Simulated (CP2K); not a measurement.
# GFN2-xTB run of CH3AlBNO (SMILES B[N]1[AlH][C]1=O)

What is the vertical ionisation energy of CH3AlBNO at GFN2-xTB? 

The calculation is run with CP2K 2026.2.

2 further runs of the same task are left out: 1 that didn't finish, 1 set aside as unsound or not needed.

### 1 The structure to begin with

CH3AlBNO: 8 atoms, total charge 0, spin state singlet. SMILES: `B[N]1[AlH][C]1=O`. The shape comes from GFN2-xTB, which is rough for such elements, and wasn't checked as a minimum.

Bond lengths: B1–N2 1.420 Å, N2–Al3 1.839 Å, N2–C4 1.472 Å, Al3–C4 1.963 Å, C4–O5 1.185 Å, B1–H6 1.170 Å, B1–H7 1.169 Å, Al3–H8 1.556 Å. Some angles: B1–N2–Al3 164.2°, B1–N2–C4 124.1°, Al3–N2–C4 71.7°, N2–Al3–C4 45.4°, N2–C4–Al3 62.8°, N2–C4–O5 128.7°, Al3–C4–O5 168.5°, N2–B1–H6 118.2°, N2–B1–H7 119.5°, N2–Al3–H8 158.8°.

### 2 Energy and gradient at GFN2-xTB

The input, molecule.xyz:

```xyz
8

B     -0.872150     1.240740    -0.104540
N     -0.207280    -0.001530     0.073360
Al     0.211840    -1.736050     0.517500
C      1.176120    -0.266110    -0.354870
O      1.938150     0.465990    -0.891200
H     -1.975730     1.336450     0.272140
H     -0.306930     2.127360    -0.615480
H      0.035980    -3.166840     1.103090
```

The input, run.inp:

```
&GLOBAL
    PROJECT run
    RUN_TYPE ENERGY_FORCE
    PRINT_LEVEL MEDIUM
&END GLOBAL

&FORCE_EVAL
    METHOD QS
    &DFT
        CHARGE 0
        MULTIPLICITY 1
        &QS
            METHOD XTB
            EPS_DEFAULT 1.0E-10
            &XTB
                GFN_TYPE TBLITE
                &TBLITE
                    METHOD GFN2
                &END TBLITE
                CHECK_ATOMIC_CHARGES F
            &END XTB
        &END QS
        &POISSON
            PERIODIC NONE
            POISSON_SOLVER ANALYTIC
        &END POISSON
        &SCF
            SCF_GUESS ATOMIC
            EPS_SCF 1.0E-07
            MAX_SCF 150
            ADDED_MOS 8
            &DIAGONALIZATION
                ALGORITHM STANDARD
            &END DIAGONALIZATION
            &MIXING
                METHOD DIRECT_P_MIXING
                ALPHA 0.4
            &END MIXING
            &SMEAR ON
                METHOD FERMI_DIRAC
                ELECTRONIC_TEMPERATURE [K] 300
            &END SMEAR
        &END SCF
        &PRINT
            &MOMENTS
                PERIODIC F
                REFERENCE COM
                MAX_MOMENT 1
            &END MOMENTS
            &MO ON
                ENERGIES T
                OCCUPATION_NUMBERS T
                NDIGITS 6
                &EACH
                    QS_SCF 0
                &END EACH
                ADD_LAST NUMERIC
            &END MO
            &HIRSHFELD OFF
            &END HIRSHFELD
        &END PRINT
    &END DFT
    &SUBSYS
        &CELL
            ABC [angstrom] 13.9 15.3 12
            PERIODIC NONE
        &END CELL
        &TOPOLOGY
            COORD_FILE_NAME molecule.xyz
            COORD_FILE_FORMAT XYZ
            &CENTER_COORDINATES
            &END CENTER_COORDINATES
        &END TOPOLOGY
    &END SUBSYS
    &PRINT
        &FORCES ON
        &END FORCES
    &END PRINT
&END FORCE_EVAL
```

On the command line:

```sh
$ OMP_NUM_THREADS=1 cp2k.psmp -i run.inp > run.out 2>&1
```

What it wrote:

```text
CP2K| version string:                                       CP2K version 2026.2
[...]
 GLOBAL| Method name                                                        CP2K
[...]
 GLOBAL| Run type                                                   ENERGY_FORCE
[...]
                             - Atoms:                                          8
[...]
                             - Spherical basis functions:                     28
[...]
 Number of electrons:                                                         24
[...]
  *** SCF run converged in    26 steps ***
[...]
  Fermi energy:                                                -0.32876593249835
[...]
 TB_DIPOLE| Moment [Debye]         -1.02614541      -2.47027720       1.22769689
 TB_DIPOLE| Derivative [a.u.]       0.00000000       0.00000000       0.00000000
[...]
 ENERGY| Total FORCE_EVAL ( QS ) energy [hartree]            -12.932268637022995
 FORCES| Atomic forces [hartree/bohr]
 FORCES|   Atom     x               y               z               |f|
 FORCES|      1  2.08011611E-04  2.90535794E-05 -9.23126089E-06   2.10233577E-04
 FORCES|      2  1.59993446E-04 -1.31254055E-04 -1.14923851E-04   2.36712951E-04
 FORCES|      3 -9.37844033E-05 -1.13418049E-04  2.33034959E-04   2.75616509E-04
 FORCES|      4 -4.02949945E-04 -2.60570214E-05  2.34749293E-04   4.67070506E-04
 FORCES|      5  3.42909512E-04  2.33965020E-04 -2.45499747E-04   4.82282790E-04
 FORCES|      6 -1.09996912E-04  2.41829151E-05  4.40424021E-05   1.20929182E-04
 FORCES|      7 -1.00745173E-04  4.38647575E-05 -5.17518987E-05   1.21457671E-04
 FORCES|      8 -3.43813498E-06 -6.03371460E-05 -9.04198959E-05   1.08757296E-04
 FORCES| Sum    -2.27513050E-18 -4.28259858E-18  6.19621542E-17
 FORCES| Total atomic force                                       6.21516325E-17
[...]
```

It took 0.3 s on 1 thread of Arm Neoverse V1, shared host.

### 3 The doublet cation at the same level

molecule.xyz is that of step 2.

The input, gas.inp:

```
&GLOBAL
    PROJECT gas
    RUN_TYPE ENERGY_FORCE
    PRINT_LEVEL MEDIUM
&END GLOBAL
&FORCE_EVAL
    METHOD QUICKSTEP
    &DFT
        CHARGE 1
        MULTIPLICITY 2
        UKS T
        &QS
            METHOD XTB
            EPS_DEFAULT 1.0E-10
            &XTB
                GFN_TYPE TBLITE
                &TBLITE
                    METHOD GFN2
                &END TBLITE
                CHECK_ATOMIC_CHARGES F
            &END XTB
        &END QS
        &POISSON
            PERIODIC NONE
            POISSON_SOLVER ANALYTIC
        &END POISSON
        &SCF
            SCF_GUESS ATOMIC
            EPS_SCF 1.0E-07
            MAX_SCF 150
            ADDED_MOS 2
            &DIAGONALIZATION
                ALGORITHM STANDARD
            &END DIAGONALIZATION
            &MIXING
                METHOD DIRECT_P_MIXING
                ALPHA 0.4
            &END MIXING
        &END SCF
        &PRINT
            &MOMENTS
                PERIODIC F
                REFERENCE COM
                MAX_MOMENT 1
            &END MOMENTS
            &MO ON
                ENERGIES T
                OCCUPATION_NUMBERS T
                NDIGITS 6
                &EACH
                    QS_SCF 0
                &END EACH
                ADD_LAST NUMERIC
            &END MO
            &HIRSHFELD OFF
            &END HIRSHFELD
        &END PRINT
    &END DFT
    &SUBSYS
        &CELL
            ABC 13.9 15.3 12
            PERIODIC NONE
        &END CELL
        &TOPOLOGY
            COORD_FILE_NAME molecule.xyz
            COORD_FILE_FORMAT XYZ
            &CENTER_COORDINATES
            &END CENTER_COORDINATES
        &END TOPOLOGY
    &END SUBSYS
    &PRINT
        &FORCES ON
        &END FORCES
    &END PRINT
&END FORCE_EVAL
```

On the command line:

```sh
$ OMP_NUM_THREADS=1 cp2k.psmp gas.inp > gas.out
```

What it wrote:

```text
CP2K| version string:                                       CP2K version 2026.2
[...]
 GLOBAL| Method name                                                        CP2K
[...]
 GLOBAL| Run type                                                   ENERGY_FORCE
[...]
                             - Atoms:                                          8
[...]
                             - Spherical basis functions:                     28
[...]
 Number of electrons:                                                         12
[...]
  *** SCF run converged in    26 steps ***
[...]
  Fermi energy:                                                -0.59675913163269
[...]
 TB_DIPOLE| Moment [Debye]         -2.31357440      -2.81731887       1.85350511
 TB_DIPOLE| Derivative [a.u.]       0.00000000       0.00000000       0.00000000
[...]
 ENERGY| Total FORCE_EVAL ( QS ) energy [hartree]            -12.452762310577912
 FORCES| Atomic forces [hartree/bohr]
 FORCES|   Atom     x               y               z               |f|
 FORCES|      1  5.76686273E-03  1.09514969E-02 -5.79403627E-03   1.36661204E-02
 FORCES|      2  1.52540617E-02 -3.23976460E-02  5.16423547E-03   3.61795964E-02
 FORCES|      3 -1.80968498E-02 -2.15876364E-02  1.48112836E-02   3.18260293E-02
 FORCES|      4  9.39996348E-03  7.62781053E-02 -2.96953608E-02   8.23924943E-02
 FORCES|      5 -1.41801416E-02 -3.64820697E-02  1.77636991E-02   4.29833320E-02
 FORCES|      6  1.88606493E-03 -4.00067858E-03  6.68125352E-04   4.47314895E-03
 FORCES|      7 -2.37693202E-03  8.42440449E-04  5.28001797E-04   2.57648940E-03
 FORCES|      8  2.34697055E-03  6.39598805E-03 -3.44594822E-03   7.63488657E-03
 FORCES| Sum     1.67400815E-16 -1.39645240E-16  8.97719399E-17
 FORCES| Total atomic force                                       2.35760105E-16
[...]
```

Wall time 0.34 s (1 thread of Arm Neoverse V1, shared host).

### 4 Results

At GFN2-xTB:

| quantity | value |
| --- | --- |
| singlet CH3AlBNO: total energy | -12.93227 Eh |
| singlet CH3AlBNO: dipole moment (from atomic charges alone) | 2.94 D |
| singlet CH3AlBNO: HOMO energy | -9.89 eV |
| singlet CH3AlBNO: LUMO energy | -8.06 eV |
| singlet CH3AlBNO: HOMO–LUMO gap | 1.83 eV |
| singlet CH3AlBNO: largest force on an atom | 0.025 eV/Å |
| doublet cation: total energy | -12.45276 Eh |
| doublet cation: HOMO energy (highest over α and β) | -16.35 eV |
| doublet cation: LUMO energy (lowest over α and β) | -16.13 eV |
| doublet cation: largest force on an atom | 4.237 eV/Å |
| vertical ionisation energy (to the doublet cation) | 13.048 eV |

Removing an electron at fixed nuclei costs 13.05 eV (301 kcal/mol). xTB total energies overstate such differences by several eV unless an empirical shift is taken off; none is applied here. The dipole (singlet CH3AlBNO) comes from point charges on the atoms alone, without atomic dipoles, so it is partial.
